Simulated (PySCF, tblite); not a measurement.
# C6H6F3PSe: geometry, infrared bands and NMR shifts

What infrared bands and NMR shifts should C6H6F3PSe (`FC(F)=C(F)[P@]1(=[Se])C=CCC1`) show?

Computed with tblite 0.8.0 and PySCF 2.14.0, with density-fitted response routines of our own, on a single molecule in the gas phase. Atoms are numbered from 0 throughout.

### Step 1. The starting structure

17 atoms, charge 0, multiplicity 1; geometry from: force field or distance geometry start.

Bonds of the start (Å): F0–C1 1.35, C1–F2 1.38, C1–C3 1.33, C3–F4 1.37, C3–P5 1.79, P5–Se6 1.86, P5–C7 1.80, C7–C8 1.31, C8–C9 1.45, C9–C10 1.47, C10–P5 1.82, C7–H11 1.08, C8–H12 1.11, C9–H13 1.12, C9–H14 1.13, C10–H15 1.11, C10–H16 1.11.

### Step 2. Relaxing the molecule with GFN2-xTB

The job: settings as JSON, then the geometry in Å.

```
{"job": {"kind": "relax", "xc": "GFN2-xTB", "basis": "xTB"}, "charge": 0, "multiplicity": 1}
F      2.568300     0.213100    -1.611400
C      2.643300     0.467500    -0.285600
F      3.731700     1.172500     0.175100
C      1.728000     0.041800     0.584300
F      1.864700     0.306900     1.920600
P      0.355000    -0.889100    -0.077600
Se     0.923800    -2.420200    -0.964300
C     -0.370900     0.196400    -1.321300
C     -1.458100     0.749500    -0.841900
C     -1.785200     0.374300     0.525100
C     -1.119500    -0.844100     0.994900
H      0.019100     0.345300    -2.322100
H     -2.076400     1.455500    -1.436500
H     -2.891600     0.237000     0.585300
H     -1.550500     1.229100     1.225900
H     -1.731900    -1.742500     0.764400
H     -0.856700    -0.881000     2.075000
```

Command:

```console
OMP_NUM_THREADS=1 python probes_run.py task.json out
```

This one command runs all jobs of the session in turn.

The log of the run:

```text
step      E/eV     max force
  0    -971.67044   10.888
  1    -972.64425    4.371
  2    -972.88667    2.642
  3    -973.10788    1.441
  4    -973.17101    1.056
  5    -973.23053    0.396
  6    -973.24477    0.318
  7    -973.26192    0.436
  8    -973.27488    0.513
  9    -973.28735    0.342
 10    -973.29500    0.202
 11    -973.30149    0.307
 12    -973.31032    0.418
 13    -973.31898    0.373
 14    -973.32563    0.215
 15    -973.33055    0.166
 16    -973.33436    0.231
 17    -973.33781    0.246
 18    -973.34043    0.155
 19    -973.34194    0.096
 20    -973.34297    0.072
 21    -973.34395    0.119
 22    -973.34492    0.120
 23    -973.34575    0.075
 24    -973.34643    0.069
 25    -973.34709    0.060
 26    -973.34780    0.078
 27    -973.34848    0.067
 28    -973.34904    0.058
 29    -973.34950    0.056
 30    -973.34996    0.047
 31    -973.35043    0.057
 32    -973.35089    0.059
 33    -973.35129    0.045
 34    -973.35163    0.042
 35    -973.35190    0.035
 36    -973.35209    0.033
 37    -973.35220    0.025
 38    -973.35229    0.023
 39    -973.35238    0.022
 40    -973.35248    0.024
 41    -973.35258    0.023
 42    -973.35267    0.023
 43    -973.35276    0.023
 44    -973.35288    0.029
 45    -973.35303    0.034
 46    -973.35318    0.027
 47    -973.35331    0.026
 48    -973.35342    0.025
 49    -973.35353    0.031
 50    -973.35363    0.025
 51    -973.35371    0.025
 52    -973.35376    0.022
 53    -973.35381    0.017
 54    -973.35385    0.017
 55    -973.35390    0.020
 56    -973.35394    0.019
 57    -973.35398    0.019
 58    -973.35404    0.023
 59    -973.35412    0.021
 60    -973.35421    0.022
 61    -973.35428    0.019
 62    -973.35434    0.017
 63    -973.35439    0.017
 64    -973.35445    0.021
 65    -973.35450    0.018
 66    -973.35455    0.016
 67    -973.35460    0.017
 68    -973.35467    0.025
 69    -973.35476    0.027
 70    -973.35485    0.021
 71    -973.35491    0.018
 72    -973.35496    0.018
 73    -973.35500    0.022
 74    -973.35505    0.018
 75    -973.35508    0.010
 76    -973.35509    0.007
```

The steps of the relaxation: (not every step is listed)

| step | energy from step 0 (eV) | largest force (eV/Å) |
| --- | --- | --- |
| 0 | 0.0000 | 10.8885 |
| 1 | -0.9738 | 4.3711 |
| 2 | -1.2162 | 2.6419 |
| 3 | -1.4374 | 1.4409 |
| 4 | -1.5006 | 1.0560 |
| 5 | -1.5601 | 0.3960 |
| 6 | -1.5743 | 0.3183 |
| 7 | -1.5915 | 0.4359 |
| 8 | -1.6044 | 0.5131 |
| 14 | -1.6552 | 0.2149 |
| 20 | -1.6725 | 0.0722 |
| 26 | -1.6774 | 0.0776 |
| 32 | -1.6805 | 0.0592 |
| 38 | -1.6819 | 0.0234 |
| 44 | -1.6824 | 0.0289 |
| 50 | -1.6832 | 0.0249 |
| 56 | -1.6835 | 0.0190 |
| 62 | -1.6839 | 0.0173 |
| 68 | -1.6842 | 0.0246 |
| 71 | -1.6845 | 0.0181 |
| 72 | -1.6845 | 0.0184 |
| 73 | -1.6846 | 0.0221 |
| 74 | -1.6846 | 0.0184 |
| 75 | -1.6846 | 0.0098 |
| 76 | -1.6847 | 0.0073 |

Close pairs (by a distance rule), those that changed most:

| bond | before (Å) | after (Å) | change (Å) |
| --- | --- | --- | --- |
| P5–Se6 | 1.859 | 2.078 | +0.220 |
| C9–C10 | 1.466 | 1.532 | +0.067 |
| C3–P5 | 1.786 | 1.844 | +0.058 |
| C1–F2 | 1.376 | 1.319 | -0.057 |
| C8–C9 | 1.455 | 1.498 | +0.043 |
| C9–H14 | 1.130 | 1.094 | -0.036 |
| C8–H12 | 1.111 | 1.080 | -0.031 |
| C3–F4 | 1.369 | 1.341 | -0.028 |

The end geometry stands in the next job.

### Step 3. Infrared spectrum with GFN2-xTB

The job: settings as JSON, then the geometry in Å.

```
{"job": {"kind": "ir", "xc": "GFN2-xTB", "basis": "xTB"}, "charge": 0, "multiplicity": 1}
F      2.602316     0.512149    -1.504630
C      2.672406     0.538045    -0.181071
F      3.755001     1.168200     0.231109
C      1.694411     0.017081     0.549048
F      1.741205     0.027243     1.889062
P      0.343626    -0.955778    -0.244472
Se     0.968372    -2.840449    -0.858454
C     -0.424643     0.203047    -1.405755
C     -1.500186     0.769739    -0.871695
C     -1.833999     0.444924     0.551597
C     -1.041414    -0.800025     0.964372
H     -0.067402     0.334683    -2.412685
H     -2.124632     1.474436    -1.400563
H     -2.907572     0.286530     0.668708
H     -1.563383     1.303227     1.173928
H     -1.643090    -1.705888     0.849490
H     -0.678014    -0.765136     1.992102
```

The log of the run:

```text
mode    cm-1     km/mol
  1      30.1      0.51
  2      52.7      0.70
  3      73.6      1.63
  4      93.3      1.27
  5     121.5      0.35
  6     158.8      2.99
  7     177.8      5.58
  8     203.1      3.58
  9     261.6      9.36
 10     295.1      3.42
 11     343.6      3.48
 12     375.3      1.86
 13     429.5     32.63
 14     461.8      4.23
 15     469.9     17.00
 16     582.2     79.67
 17     628.0     26.59
 18     633.8     23.07
 19     705.7     88.74
 20     737.8     49.06
 21     769.1     46.00
 22     810.6     24.72
 23     877.2      0.31
 24     939.1     14.30
 25     949.8     10.22
 26     987.9     73.90
 27    1030.6     16.21
 28    1085.4      1.95
 29    1100.6      1.00
 30    1149.1    166.03
 31    1156.4     57.42
 32    1204.4    196.14
 33    1216.7      8.96
 34    1250.0      0.77
 35    1292.9      4.13
 36    1419.3      4.65
 37    1458.2     14.57
 38    1635.0     38.32
 39    1731.7    233.95
 40    2945.1      2.03
 41    2956.8     15.27
 42    2982.8      3.60
 43    2986.7     13.71
 44    3078.9     16.62
 45    3109.1      1.85
```

The strongest bands and the atoms that carry them (share of the mass-weighted mode):

| cm⁻¹ | km/mol | atoms |
| --- | --- | --- |
| 582 | 79.7 | P5 40 %, C7 12 %, C10 11 % |
| 706 | 88.7 | C10 18 %, P5 18 %, H11 13 %, H12 10 % |
| 738 | 49.1 | H11 28 %, C10 16 %, P5 13 %, H12 13 % |
| 988 | 73.9 | C3 48 %, F2 26 %, F0 12 % |
| 1149 | 166.0 | C3 39 %, F4 18 % |
| 1156 | 57.4 | C3 20 %, H14 19 %, H16 14 %, H13 13 % |
| 1204 | 196.1 | C1 72 %, F0 15 %, F2 12 % |
| 1732 | 233.9 | C1 55 %, C3 42 % |

### Step 4. Nuclear shieldings: PBE0/pcSseg-1

Settings changed since step 3:

```diff
@@ -1,2 +1,2 @@
-{"job": {"kind": "ir", "xc": "GFN2-xTB", "basis": "xTB"}, "charge": 0, "multiplicity": 1}
+{"job": {"kind": "nmr", "xc": "PBE0", "basis": "pcSseg-1"}, "charge": 0, "multiplicity": 1}
 F      2.602316     0.512149    -1.504630
```

Method: GIAO PBE0/pcSseg-1 NMR shielding, non-relativistic, gas phase.

The log of the run:

```text
coarse grid: 75560 points
cycle   1  E = -3273.2145134291  dE =  9.951e-01  |g| = 1.005e+00  |ddm| = 4.249e+00
cycle   2  E = -3273.0440288885  dE =  1.705e-01  |g| = 1.281e+00  |ddm| = 2.086e+00
cycle   3  E = -3273.3398720779  dE = -2.958e-01  |g| = 2.851e-01  |ddm| = 1.539e+00
cycle   4  E = -3273.3519689673  dE = -1.210e-02  |g| = 9.247e-02  |ddm| = 3.573e-01
cycle   5  E = -3273.3534890269  dE = -1.520e-03  |g| = 3.668e-02  |ddm| = 1.422e-01
cycle   6  E = -3273.3538275722  dE = -3.385e-04  |g| = 7.573e-03  |ddm| = 4.977e-02
cycle   7  E = -3273.3538404021  dE = -1.283e-05  |g| = 2.470e-03  |ddm| = 1.049e-02
cycle   8  E = -3273.3538415310  dE = -1.129e-06  |g| = 6.631e-04  |ddm| = 3.045e-03
final grid: 159296 points
cycle   9  E = -3273.3538762761  dE =  8.701e-08  |g| = 1.052e-03  |ddm| = 2.658e-03
cycle  10  E = -3273.3538758267  dE =  4.494e-07  |g| = 1.745e-03  |ddm| = 2.905e-03
cycle  11  E = -3273.3538765248  dE = -6.981e-07  |g| = 1.399e-04  |ddm| = 1.843e-03
cycle  12  E = -3273.3538765290  dE = -4.217e-09  |g| = 1.839e-05  |ddm| = 1.328e-04
cycle  13  E = -3273.3538765291  dE = -6.821e-11  |g| = 6.347e-06  |ddm| = 2.360e-05
converged SCF energy = -3273.3538765291

GIAO shielding tensors (ppm)
atom      isotropic    diamagn.    paramagn.     s11        s22        s33       span
  0 F      281.221     475.668    -194.447    249.682    291.994    301.987     52.306
  1 C       18.518     250.341    -231.822    -44.074     42.132     57.497    101.571
  2 F      259.513     468.820    -209.307    219.020    277.443    282.076     63.056
  3 C       44.055     257.843    -213.788      8.545     35.390     88.230     79.684
  4 F      371.380     471.576    -100.196    296.798    396.001    421.340    124.542
  5 P      262.443     962.649    -700.206    150.158    216.867    420.304    270.146
  6 Se    2038.297    2998.470    -960.174   1791.327   2071.390   2252.173    460.846
  7 C       49.385     260.945    -211.561    -54.839     69.534    133.459    188.299
  8 C       31.358     254.524    -223.167    -81.168     29.001    146.240    227.408
  9 C      151.272     247.861     -96.589    130.990    153.034    169.791     38.801
 10 C      150.349     255.117    -104.768    118.620    150.622    181.806     63.186
 11 H       25.331      32.020      -6.688     23.581     24.922     27.490      3.909
 12 H       24.879      30.061      -5.182     23.162     24.751     26.724      3.562
 13 H       28.856      28.590       0.267     23.725     26.686     36.158     12.433
 14 H       28.958      29.747      -0.789     24.716     26.852     35.306     10.590
 15 H       29.652      30.541      -0.889     24.189     29.951     34.818     10.629
 16 H       28.694      30.717      -2.024     25.115     27.900     33.066      7.952
```

Run time: 64 s. Hardware: 1 thread of Arm Neoverse V2, shared host; peak memory 1.1 GiB.

The references, computed at this level on geometries of the same kind, shield at (ppm): ¹H TMS 31.72, ¹³C TMS 186.9, ¹⁹F CFCl3 170.9, ³¹P H3PO4 318.4, ⁷⁷Se Me2Se 1758. Their shielding less the atom's gives the shift. The references are single molecules in the gas phase, so shifts against H2O, NH3, PH3, H3PO4 or CFCl3 are not on the usual liquid scales and can be off by tens of ppm.

| atoms | environment | σ (ppm) | δ (ppm) |
| --- | --- | --- | --- |
| C1 | fully substituted alkene carbon | 18.5 | 168.4 |
| C8 | alkene CH | 31.4 | 155.6 |
| C3 | fully substituted alkene carbon | 44.1 | 142.9 |
| C7 | alkene CH | 49.4 | 137.5 |
| C10 | sp3 CH2 bonded to P | 150.3 | 36.6 |
| C9 | allylic sp3 CH2 | 151.3 | 35.7 |
| H12 | hydrogen on an alkene CH | 24.88 | 6.84 |
| H11 | hydrogen on an alkene CH | 25.33 | 6.39 |
| H16 | hydrogen on an sp3 CH2 bonded to P | 28.69 | 3.02 |
| H13 | hydrogen on an allylic sp3 CH2 | 28.86 | 2.86 |
| H14 | hydrogen on an allylic sp3 CH2 | 28.96 | 2.76 |
| H15 | hydrogen on an sp3 CH2 bonded to P | 29.65 | 2.06 |
| F2 | vinylic fluorine | 259.5 | -88.6 |
| F0 | vinylic fluorine | 281.2 | -110.3 |
| F4 | vinylic fluorine | 371.4 | -200.4 |
| P5 | phosphorus bonded to 3 C, Se, in a 5-membered ring | 262.4 | 55.9 |
| Se6 | selenium bonded to P | 2038 | -280 |

The run also stored atomic charges by several schemes (e):

| atoms | Mulliken | IAO | Hirshfeld | ESP fit |
| --- | --- | --- | --- | --- |
| F0 | -0.23 | -0.24 | -0.04 | -0.09 |
| C1 | 0.60 | 0.53 | 0.16 | 0.31 |
| F2 | -0.22 | -0.22 | -0.05 | -0.11 |
| C3 | 0.00 | -0.06 | -0.02 | 0.02 |
| F4 | -0.26 | -0.25 | -0.07 | -0.08 |
| P5 | 0.49 | 1.00 | 0.30 | -0.13 |
| Se6 | -0.35 | -0.51 | -0.30 | -0.21 |
| C7 | -0.27 | -0.40 | -0.11 | -0.31 |
| C8 | -0.10 | -0.10 | -0.01 | 0.07 |
| C9 | -0.16 | -0.27 | -0.06 | 0.06 |
| C10 | -0.41 | -0.48 | -0.11 | -0.04 |

Mayer bond orders: F0–C1 1.01, C1–F2 1.04, C1–C3 1.70, C3–F4 0.93, C3–P5 0.82, P5–Se6 1.65, P5–C7 0.90, C7–C8 1.83, C8–C9 1.03, C9–C10 1.00, C10–P5 0.94.

Ring of atoms P5, C7, C8, C9, C10: NICS(0) -2.4, NICS(1) -3.1, NICS(1)zz -2.1 ppm (means of both faces).

### Step 5. Results

```
                                 quantity                                       value
strongest single infrared mode (GFN2-xTB)                       1732 cm⁻¹, 234 km/mol
             zero-point energy (GFN2-xTB)                               67.1 kcal/mol
   ¹³C shifts against TMS (PBE0/pcSseg-1)  168.4, 155.6, 142.9, 137.5, 36.6, 35.7 ppm
    ¹H shifts against TMS (PBE0/pcSseg-1)      6.84, 6.39, 3.02, 2.86, 2.76, 2.06 ppm
 ¹⁹F shifts against CFCl3 (PBE0/pcSseg-1)                   -88.6, -110.3, -200.4 ppm
 ³¹P shifts against H3PO4 (PBE0/pcSseg-1)                                    55.9 ppm
⁷⁷Se shifts against Me2Se (PBE0/pcSseg-1)                                    -280 ppm
```

What this shows: Over 76 steps the energy fell by 1.685 eV; of the close pairs, P5–Se6 changed most, 1.859 to 2.078 Å. All 45 modes are real, so the xTB geometry is a minimum. The strongest single mode, at 1732 cm⁻¹, moves mainly C1 and C3. Unscaled tight-binding wavenumbers are off by several per cent, some by more. Its intensities can rank the bands wrongly. At PBE0/pcSseg-1: The widest tensor belongs to Se6: span 461 ppm, with a paramagnetic part of -960 ppm. Spin-orbit coupling is left out, which matters for shieldings and couplings at and beside the heavy atoms.
